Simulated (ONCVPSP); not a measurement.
# An ONCV potential for C, from input to tests

Do these settings give a usable potential? It is generated, then checked for transferability, scattering, ghosts and hardness.

Program: ONCVPSP 4.0.1.1 (patched build). Reference atom: PBEsol, scalar-relativistic, spherical and spin-unpolarised. All values are calculated.

### 1 Settings

The settings as typed:

```json
{"element": "carbon (C, Z = 6)", "type": "optimised norm-conserving Vanderbilt (ONCV)", "frozen core": "[He]", "valence charge": "4", "reference configuration": "2s2 2p2", "partial waves": "2s: rc 1.00 bohr, ncon 4, nbas 8, qcut 6.1 1/bohr, 2 projectors, debl 1.7 Ha; 2p: rc 1.60 bohr, ncon 5, nbas 8, qcut 4.3 1/bohr, 2 projectors, debl 2.3 Ha; d scattering state at 0.33 Ha: rc 1.30 bohr, ncon 4, nbas 7, qcut 7.9 1/bohr, 2 projectors, debl 3.6 Ha", "local potential": "polynomial inside 0.70 bohr (lpopt 5, dvloc0 0 Ha)", "core correction": "Teter function, fcfact 2.5, rcfact 1.4"}
```

The outer shells as boxes (Hund's rule for the drawing; the calculation is spin-unpolarised):

```
[He] core
2s [↑↓]
2p [↑ ][↑ ][  ]
```

The nodes and maxima of the atom's own shells, from an earlier all-electron run, set the scale for the radii.

All-electron outer shells of the reference configuration (PBEsol, scalar-relativistic, ld1.x):

```csv
shell,level (eV),outermost node (bohr),outermost maximum (bohr)
1s,-272.04,–,0.18
2s,-13.65,0.38,1.22
2p,-5.23,–,1.20
```

### 2 The generation run

File C.dat:

```
# ATOM AND REFERENCE CONFIGURATION
# atsym  z   nc   nv     iexc    psfile
  C 6.00    1    2  -116133      upf
#
#   n    l    f
    1    0    2.00
    2    0    2.00
    2    1    2.00
#
# PSEUDOPOTENTIAL AND OPTIMIZATION
# lmax
    2
#
#   l,   rc,      ep,       ncon, nbas, qcut
    0    1.00    0.00    4    8    6.10
    1    1.60    0.00    5    8    4.30
    2    1.30    0.33    4    7    7.90
#
# LOCAL POTENTIAL
# lloc, lpopt,  rc(5),   dvloc0
    4    5    0.70    0.00
#
# VANDERBILT-KLEINMAN-BYLANDER PROJECTORs
# l, nproj, debl
    0    2    1.70
    1    2    2.30
    2    2    3.60
#
# MODEL CORE CHARGE
# icmod, fcfact, rcfact
    3    2.50    1.40
#
# LOG DERIVATIVE ANALYSIS
# epsh1, epsh2, depsh
   -2.00    5.00    0.02
#
# OUTPUT GRID
# rlmax, drl
    6.00    0.01
#
# TEST CONFIGURATIONS
# ncnf
    4
# nvcnf
#   n    l    f
    2
    2    0    2.00
    2    1    1.00
#
    2
    2    0    2.00
    2    1    0.00
#
    2
    2    0    1.00
    2    1    0.00
#
    2
    2    0    1.00
    2    1    3.00
#
```

Launch:

```sh
$ oncvpsp.x < C.dat > C.out
```

What the program wrote to C.out (without the consistency checks and plot data):

```text
ONCVPSP  (Optimized Norm-Conservinng Vanderbilt PSeudopotential)
scalar-relativistic version 4.0.1.1, modified

#   n    l    f        energy (Ha)
    1    0    2.00    -9.9974744E+00
    2    0    2.00    -5.0156560E-01
    2    1    2.00    -1.9233060E-01

Reference configufation results
  iterations    25
  all-electron total energy (Ha)   -3.75933575D+01

Begin loop to  construct optimized pseudo wave functions
and semi-local pseudopoentials for all angular momenta

   Wellstate for l =  0  n =  3
     eigenvalue =   1.1984
     asymptotic potential =   1.6984
     half-point radius =  2.5916

Calculating optimized projector #   1

 for l=   0

    Fraction of norm inside rc  0.203737
    Optimizing pswf for qcut=   6.10 a_B^-1,  ecut=  18.60 Ha
    Residual kinetic energy error=  1.28D-03 Ha

    Energy error per electron        Cutoff
         Ha          eV             Ha
         0.01000     0.27211       12.18
         0.00100     0.02721       19.58
         0.00010     0.00272       78.75
         0.00001     0.00027      159.02

Calculating optimized projector #   2

 for l=   0

    Fraction of norm inside rc  0.115240
    Optimizing pswf for qcut=   6.10 a_B^-1,  ecut=  18.60 Ha
    Residual kinetic energy error=  2.05D-03 Ha

    Energy error per electron        Cutoff
         Ha          eV             Ha
         0.01000     0.27211       12.70
         0.00100     0.02721       36.12
         0.00010     0.00272      207.74
         0.00001     0.00027      244.88

   Wellstate for l =  1  n =  4
     eigenvalue =   2.1077
     asymptotic potential =   2.6077
     half-point radius =  3.5066

Calculating optimized projector #   1

 for l=   1

    Fraction of norm inside rc  0.507249
    Optimizing pswf for qcut=   4.30 a_B^-1,  ecut=   9.23 Ha
    Residual kinetic energy error=  3.54D-02 Ha

    Energy error per electron        Cutoff
         Ha          eV             Ha
         0.01000     0.27211       14.28
         0.00100     0.02721       61.77
         0.00010     0.00272       74.51
         0.00001     0.00027       82.92

Calculating optimized projector #   2

 for l=   1

    Fraction of norm inside rc  0.126069
    Optimizing pswf for qcut=   4.30 a_B^-1,  ecut=   9.23 Ha
    Residual kinetic energy error=  9.21D-02 Ha

    Energy error per electron        Cutoff
         Ha          eV             Ha
         0.01000     0.27211       15.20
         0.00100     0.02721       32.21
         0.00010     0.00272       63.01
         0.00001     0.00027       76.35

   Wellstate for l =  2  n =  3
     eigenvalue =   0.3300
     asymptotic potential =   0.8300
     half-point radius =  6.4196

   Wellstate for l =  2  n =  5
     eigenvalue =   3.9300
     asymptotic potential =   4.4300
     half-point radius =  3.2114

Calculating optimized projector #   1

 for l=   2

    Fraction of norm inside rc  0.006609
    Optimizing pswf for qcut=   7.90 a_B^-1,  ecut=  31.18 Ha
    Residual kinetic energy error=  3.66D-07 Ha

    Energy error per electron        Cutoff
         Ha          eV             Ha
         0.01000     0.27211        1.86
         0.00100     0.02721        5.45
         0.00010     0.00272       12.04
         0.00001     0.00027       20.22

Calculating optimized projector #   2

 for l=   2

    Fraction of norm inside rc  0.119908
    Optimizing pswf for qcut=   7.90 a_B^-1,  ecut=  31.18 Ha
    Residual kinetic energy error=  1.09D-04 Ha

    Energy error per electron        Cutoff
         Ha          eV             Ha
         0.01000     0.27211       14.13
         0.00100     0.02721       23.21
         0.00010     0.00272       31.45
         0.00001     0.00027       58.67

Construct Vanderbilt / Kleinmman-Bylander projectors

B matrix Hermiticity error, ll=   0
   1   2    6.9422E-05

  Orthonormal projector coefficients  1.6541E+01  4.4181E+00

B matrix Hermiticity error, ll=   1
   1   2   -6.3358E-05

  Orthonormal projector coefficients -7.5395E+00 -2.8289E+00

B matrix Hermiticity error, ll=   2
   1   2   -1.7822E-05

  Orthonormal projector coefficients -1.6953E+00 -1.4593E+00

Model core correction analysis
  based on d2Exc/dn_idn_j

d2excae - all-electron derivatives

   -5.004443D-02   -4.286512D-02
   -4.286881D-02   -4.054917D-02

d2excps - pseudofunction derivatives with no core correction

   -5.015287D-02   -4.503666D-02
   -4.503873D-02   -4.271035D-02

rms 2nd derivative error    1.877935E-03

rmatch, rhocmatch    0.5784    2.3002

Teter function model core charge with specified parameters

d2excps - pseudofunction derivatives with core correction

   -4.891193D-02   -4.395704D-02
   -4.395885D-02   -4.162358D-02

rms 2nd derivative error    1.097425E-03

Pseudoatom total energy   -5.337159

Diagnostic tests using Vanderbilt-Kleinman-Bylander pseudopotentials
  1 or more projectors used as specified by nproj input data

   l    rcore       rmatch      e in        delta e   norm test  slope test

   0   1.0028271   1.0332751  -0.5015656  -0.0000032   1.0000261   1.0000106
   0   1.0028271   1.0332751   1.1984344   0.0000194   1.0001457   1.0001457

   1   1.6086685   1.6575111  -0.1923306  -0.0000014   1.0000166   1.0000262
   1   1.6086685   1.6575111   2.1076694   0.0000198   1.0001002   1.0001002

   2   1.3047798   1.3443958   0.3300000   0.0000084   1.0000449   1.0000449
   2   1.3047798   1.3443958   3.9300000   0.0000052   1.0001968   1.0001968

 Testing for bound ghosts
   n   l    E NL Schr. Eq   E Basis Diag.   E Cutoff

   1   0       -0.501569       -0.422136    258.55

   2   1       -0.192332       -0.181764    116.52

 Testing for highly-localized positive-energy ghosts
       l    <radius>/rc     E Basis Diag.   E Cutoff

Test configuration 0

   n   l     f        eae           eps        diff
   1   0  2.0000   -9.99747441
   2   0  2.0000   -0.50156560   -0.50156880   -3.20D-06
   2   1  2.0000   -0.19233060   -0.19233202   -1.42D-06

    Total energies and differences
      AE_ref= -3.75933575D+01  AE_tst= -3.75933575D+01  dif=  0.00D+00
      PS_ref= -5.33715926D+00  PS_tst= -5.33715926D+00  dif=  1.78D-15
      PSP excitation error= -1.78D-15

Test configuration 1

   n   l     f        eae           eps        diff
   1   0  2.0000  -10.54785737
   2   0  2.0000   -0.94151944   -0.94088116    6.38D-04
   2   1  1.0000   -0.62131130   -0.61932886    1.98D-03

    Total energies and differences
      AE_ref= -3.75933575D+01  AE_tst= -3.71968820D+01  dif=  3.96D-01
      PS_ref= -5.33715926D+00  PS_tst= -4.94132939D+00  dif=  3.96D-01
      PSP excitation error=  6.46D-04

Test configuration 2

   n   l     f        eae           eps        diff
   1   0  2.0000  -11.28617539
   2   0  2.0000   -1.47651988   -1.47086464    5.66D-03

    Total energies and differences
      AE_ref= -3.75933575D+01  AE_tst= -3.63142155D+01  dif=  1.28D+00
      PS_ref= -5.33715926D+00  PS_tst= -4.06448378D+00  dif=  1.27D+00
      PSP excitation error=  6.47D-03

Test configuration 3

   n   l     f        eae           eps        diff
   1   0  2.0000  -12.14149460
   2   0  1.0000   -2.05186602   -2.04102330    1.08D-02

    Total energies and differences
      AE_ref= -3.75933575D+01  AE_tst= -3.45515773D+01  dif=  3.04D+00
      PS_ref= -5.33715926D+00  PS_tst= -2.30970856D+00  dif=  3.03D+00
      PSP excitation error=  1.43D-02

Test configuration 4

   n   l     f        eae           eps        diff
   1   0  2.0000  -10.03223772
   2   0  1.0000   -0.51835365   -0.51848451   -1.31D-04
   2   1  3.0000   -0.20829032   -0.20867225   -3.82D-04

    Total energies and differences
      AE_ref= -3.75933575D+01  AE_tst= -3.72836880D+01  dif=  3.10D-01
      PS_ref= -5.33715926D+00  PS_tst= -5.02760648D+00  dif=  3.10D-01
      PSP excitation error=  1.17D-04
```

Wall time 4.6 s (1 thread of Neoverse-N1, shared host).

Partial waves on a coarse radial grid (AE all-electron, PS pseudo):

```csv
r (bohr),2s AE,2s PS,2p AE,2p PS
0.080,-0.3019,0.0411,0.0319,0.0131
0.160,-0.3443,0.0846,0.1025,0.0499
0.240,-0.2584,0.1341,0.1880,0.1045
0.320,-0.1153,0.1930,0.2753,0.1711
0.400,0.0453,0.2609,0.3577,0.2466
0.480,0.2022,0.3353,0.4319,0.3305
0.560,0.3447,0.4143,0.4965,0.4215
0.640,0.4681,0.4967,0.5515,0.5149
0.720,0.5711,0.5791,0.5974,0.6017
0.800,0.6537,0.6548,0.6343,0.6715
0.880,0.7171,0.7171,0.6627,0.7170
0.960,0.7631,0.7631,0.6834,0.7379
1.040,0.7938,0.7938,0.6972,0.7398
1.120,0.8115,0.8115,0.7050,0.7315
1.200,0.8182,0.8182,0.7076,0.7205
1.280,0.8157,0.8157,0.7059,0.7105
1.360,0.8058,0.8058,0.7004,0.7015
1.440,0.7900,0.7900,0.6918,0.6920
1.520,0.7695,0.7694,0.6808,0.6807
1.600,0.7454,0.7454,0.6676,0.6676
1.680,0.7187,0.7187,0.6528,0.6528
1.760,0.6902,0.6902,0.6367,0.6367
1.840,0.6604,0.6604,0.6196,0.6196
1.920,0.6300,0.6300,0.6018,0.6018
2.000,0.5994,0.5994,0.5835,0.5834
2.080,0.5688,0.5688,0.5648,0.5648
```

Densities times 4π (e/bohr³); a dash where the program caps the true core:

```csv
r (bohr),pseudo valence,true core,model core
0.080,0.5819,–,5.575
0.240,1.004,–,4.346
0.400,1.611,–,2.607
0.560,2.228,2.801,1.169
0.720,2.691,0.5172,0.37
0.880,2.656,0.0985,0.07304
1.040,2.177,0.01918,0.006406
1.200,1.651,0.003802,1.292e-05
1.360,1.234,0.0007625,0.0001202
1.520,0.9138,0.0001556,1.855e-05
1.680,0.668,3.192e-05,2.426e-06
1.840,0.4845,6.678e-06,4.116e-06
2.000,0.3498,1.42e-06,6.019e-08
```

### 3 The configuration tests of the same run

The tests as a table, with energies relative to 2s2 2p2.

```tsv
valence configuration	charge	ΔE all-electron (eV)	error AE − PS (meV)
2s2 2p1	+1	10.789	+18
2s2 2p0	+2	34.807	+176
2s1 2p0	+3	82.770	+389
2s1 2p3	0	8.427	+3.2
```

### 4 Does it scatter like the atom?

Taken from the files of the generation run. The phase is arctan(r·R′/R) of the radial function R, unwrapped, with energies in Ha. A pole is an energy at which the radial function vanishes at the test radius. The pseudo phase is shifted by a multiple of π to meet the all-electron one at the reference energy. Levels narrower than the energy grid can be missing from the poles. The last column is the largest difference on the grid between −0.5 and +0.5 Ha.

| channel | radius (bohr) | reference (Ha) | poles AE | poles PS | window around the reference with phases within 0.05 rad (Ha) | largest difference near zero (rad) |
| --- | --- | --- | --- | --- | --- | --- |
| s | 1.01 | -0.50 | none | none | the whole range | 0.000 |
| p | 1.63 | -0.19 | 0.84 | 0.84 | the whole range | 0.000 |
| d | 1.32 | 0.33 | none | none | the whole range | 0.000 |

Phases (rad) along the scan:

```csv
E (Ha),p AE,p PS,s AE,s PS
-1.98,1.050,1.049,0.335,0.334
-1.62,0.935,0.934,0.150,0.150
-1.26,0.734,0.733,-0.058,-0.058
-0.90,0.331,0.330,-0.274,-0.274
-0.54,-0.377,-0.377,-0.479,-0.479
-0.18,-0.982,-0.982,-0.661,-0.661
0.18,-1.295,-1.295,-0.813,-0.813
0.54,-1.470,-1.470,-0.938,-0.938
0.90,-1.590,-1.590,-1.039,-1.039
1.26,-1.691,-1.691,-1.122,-1.122
1.62,-1.797,-1.797,-1.190,-1.190
1.98,-1.932,-1.932,-1.246,-1.246
2.34,-2.149,-2.149,-1.294,-1.295
2.70,-2.573,-2.577,-1.336,-1.336
3.06,-3.316,-3.332,-1.372,-1.372
3.42,-3.920,-3.939,-1.403,-1.404
3.78,-4.216,-4.233,-1.431,-1.433
4.14,-4.370,-4.386,-1.457,-1.459
4.50,-4.463,-4.480,-1.480,-1.483
4.86,-4.527,-4.545,-1.501,-1.505
```

### 5 Convergence and ghost test

Read off the output, the cutoffs (Ha) at which the residual kinetic energy of the hardest occupied pseudo-wave falls to 1 and 0.1 mHa per electron: 62 Ha and 79 Ha.

The program's own ghost test: no bound ghost flagged; no localised positive-energy state flagged.

Cutoff (Ha) at which the first wave of each channel reaches a given error (Ha per electron):

```csv
error,s,p,d
1.0e-02,12.2,14.3,1.9
3.2e-03,15.8,47.8,3.2
1.0e-03,19.6,61.8,5.4
3.2e-04,37.3,69.0,8.3
1.0e-04,78.7,74.5,12.0
3.2e-05,140.1,79.1,16.2
1.0e-05,159.0,82.9,20.2
```

### 6 Outcome

| quantity | value |
| --- | --- |
| cutoffs for 1 and 0.1 mHa per electron, occupied waves | 62 Ha and 79 Ha |
| bound ghosts | none found |
| GHOST(+) flags | none at low energy |
| largest test error (AE − PS) | +389 meV, for 2s1 2p0 |
| largest phase difference near zero energy, channels read | 0.000 rad |
| rms error of d²Exc/dn², without and with the model core | 1.88 and 1.10 mHa |

What this shows: The worst unpolarised test, 2s1 2p0, is off by 389 meV on 82.8 eV; by total energies transferability rates as poor. That test lies far up in energy; among those under 40 eV, nearer to bonding, the largest error is 176 meV. By its cutoff, 62 Ha for the looser tolerance, it is hard. At the looser tolerance the 2p wave is the slowest; 2s needs 20 Ha. No bound ghost shows below the valence levels. Near zero energy the phases of the channels with partial waves agree within 0.001 rad.
